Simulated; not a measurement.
**C5H4O3 (2-furoic acid) at revPBE/6-31G(d) (spherical functions)**

Aim: the vertical singlet–triplet gap of C5H4O3 (2-furoic acid) at revPBE/6-31G* (spherical functions), from 2 runs. 

Program for the calculation: unnamed code.

25 further runs of the same task are left out: 25 set aside as unsound or not needed. Runs told in other sessions of the task aren't counted.

## (1) The molecule

C5H4O3: 12 atoms, total charge 0, spin state singlet. As SMILES, `O=C(O)c1ccco1`. Geometry: relaxed at PBE0-D4/def2-TZVP. This is one conformer, not always the lowest.

Bond lengths: O1–C2 1.205 Å, C2–O3 1.341 Å, C2–C4 1.456 Å, C4–C5 1.361 Å, C5–C6 1.416 Å, C6–C7 1.359 Å, C4–O8 1.355 Å, C7–O8 1.341 Å, O3–H9 0.967 Å, C5–H10 1.078 Å, C6–H11 1.078 Å, C7–H12 1.078 Å. Some angles: O1–C2–O3 123.5°, O1–C2–C4 123.4°, O3–C2–C4 113.1°, C2–C4–C5 129.7°, C2–C4–O8 120.0°, C5–C4–O8 110.2°, C4–C5–C6 106.1°, C5–C6–C7 105.8°, C6–C7–O8 111.0°, C4–O8–C7 106.8°.

## (2) The energy at revPBE/6-31G(d) (spherical functions)

File input.yaml:

```yaml
crystal:
  periodic: [false, false, false]
  atoms:
    - {symbol: O, position_ang: [2.388710, -0.383730, 1.040620]}
    - {symbol: C, position_ang: [1.202260, -0.316420, 1.237990]}
    - {symbol: O, position_ang: [0.642570, -0.477190, 2.446120]}
    - {symbol: C, position_ang: [0.228270, -0.051910, 0.187900]}
    - {symbol: C, position_ang: [0.419480, 0.161520, -1.142830]}
    - {symbol: C, position_ang: [-0.867580, 0.367140, -1.697230]}
    - {symbol: C, position_ang: [-1.738800, 0.262320, -0.659280]}
    - {symbol: O, position_ang: [-1.092070, 0.009070, 0.487720]}
    - {symbol: H, position_ang: [1.372380, -0.645200, 3.058000]}
    - {symbol: H, position_ang: [1.374260, 0.166320, -1.642840]}
    - {symbol: H, position_ang: [-1.118000, 0.566230, -2.726560]}
    - {symbol: H, position_ang: [-2.811480, 0.341870, -0.589600]}
basis:
  gaussian:
    orbitals: 6-31G_st_-spherical.json
hamiltonian:
  xc: {name: revPBE}
output: {orbitals: {seedname: orbitals}}
accuracy: high
```

The basis set 6-31G* is read from a file made from the Basis Set Exchange's data (not shown).

The run is started by

```bash
$ dft run input.yaml --threads 1 --pin off --max-ram 3480MiB --events-out events.jsonl --progress --plain --runs-dir runs
```

The program printed:

```text
Warning: RAYON_NUM_THREADS=1 ignored (pool sized by the plan → 1); use --threads N
Functional definition: revPBE
  name "revPBE"
  parameter kappa = 1.245
  parameter beta = 0.06672455060314922
  exchange = pbe_x(kappa = kappa, mu = beta*pi^2/3)
  correlation = pbe_c(beta = beta)
2893 factors; integrals over basis functions are off by at most 1.6e-8 eV
mean field evaluation 1: about -11377.7235 eV, gradient 6.8e1 eV
mean field evaluation 2: about -11359.1705 eV, gradient 1.2e2 eV
mean field evaluation 4: about -11387.1189 eV, gradient 1.0e1 eV
mean field evaluation 8: about -11387.2756 eV, gradient 5.7e-1 eV
mean field evaluation 16: about -11387.2764 eV, gradient 8.1e-5 eV
mean field -11387.27637227 eV, -418.4746881079 hartree, gradient 2.9e-8 eV, S^2 0.000000; 0 other end points of the search recorded, 0 dependent functions left out
reference -11387.27637532 eV, -418.4746882200 hartree; 29, 29 occupied and 91, 91 virtual orbitals, 2893 factors
Total energy: -11387.27637532 eV, -418.4746882200 hartree
```

Wall time 14 s (1 thread of Arm Neoverse V2, shared host); peak memory 0.4 GiB.

## (3) The triplet, same level

File molecule.yaml:

```yaml
crystal:
  periodic: [false, false, false]
  atoms:
    - symbol: O
      position_ang: [2.388710, -0.383730, 1.040620]
    - symbol: C
      position_ang: [1.202260, -0.316420, 1.237990]
    - symbol: O
      position_ang: [0.642570, -0.477190, 2.446120]
    - symbol: C
      position_ang: [0.228270, -0.051910, 0.187900]
    - symbol: C
      position_ang: [0.419480, 0.161520, -1.142830]
    - symbol: C
      position_ang: [-0.867580, 0.367140, -1.697230]
    - symbol: C
      position_ang: [-1.738800, 0.262320, -0.659280]
    - symbol: O
      position_ang: [-1.092070, 0.009070, 0.487720]
    - symbol: H
      position_ang: [1.372380, -0.645200, 3.058000]
    - symbol: H
      position_ang: [1.374260, 0.166320, -1.642840]
    - symbol: H
      position_ang: [-1.118000, 0.566230, -2.726560]
    - symbol: H
      position_ang: [-2.811480, 0.341870, -0.589600]
basis:
  gaussian: {orbitals: 6-31G_st_-spherical.json}
total_charge: 0
magnetization: {spin_polarized: true, initial_magnetization: 2}
hamiltonian: {xc: {name: revPBE}}
accuracy: high
output: {orbitals: {seedname: orbitals}}
```

The basis set 6-31G* is read from a file made from the Basis Set Exchange's data (not shown).

The run is started by

```bash
$ dft run molecule.yaml --threads 1 --pin off --max-ram 3480MiB --events-out events.jsonl --progress --plain --runs-dir runs
```

The program printed, cut to the lines that bear on the results:

```text
Warning: RAYON_NUM_THREADS=1 ignored (pool sized by the plan → 1); use --threads N
[... 6 set-up lines as earlier in the session ...]
2893 factors; integrals over basis functions are off by at most 1.6e-8 eV
mean field evaluation 1: about -11373.9409 eV, gradient 4.8e1 eV
mean field evaluation 2: about -11335.6478 eV, gradient 9.9e1 eV
mean field evaluation 4: about -11383.2803 eV, gradient 9.4e0 eV
mean field evaluation 8: about -11383.6761 eV, gradient 6.2e-1 eV
mean field evaluation 16: about -11383.6583 eV, gradient 8.4e-3 eV
mean field evaluation 32: about -11383.6583 eV, gradient 1.0e-7 eV
mean field evaluation 64: about -11382.7061 eV, gradient 3.3e0 eV
mean field -11383.65825805 eV, -418.3417248626 hartree, gradient 6.1e-8 eV, S^2 2.009712; 8 other end points of the search recorded, 0 dependent functions left out
reference -11383.65826114 eV, -418.3417249762 hartree; 30, 28 occupied and 90, 92 virtual orbitals, 2893 factors
Total energy: -11383.65826114 eV, -418.3417249762 hartree
```

Run time: 33 s. Hardware: 1 thread of Arm Neoverse V2, shared host; peak memory 0.52 GiB.

## (4) What came out

At revPBE/6-31G* (spherical functions):

| quantity | value |
| --- | --- |
| singlet: total energy | -418.47469 Eh |
| singlet: HOMO energy | -5.76 eV |
| singlet: LUMO energy | -1.68 eV |
| singlet: HOMO–LUMO gap | 4.07 eV |
| triplet: total energy | -418.34172 Eh |
| triplet: HOMO energy (highest over α and β) | -2.21 eV |
| triplet: ⟨S²⟩ | 2.010 |
| vertical energy of the triplet above the singlet | 3.618 eV |

**Reading.** At this shape the triplet lies 3.62 eV (349 kJ/mol) above the singlet.
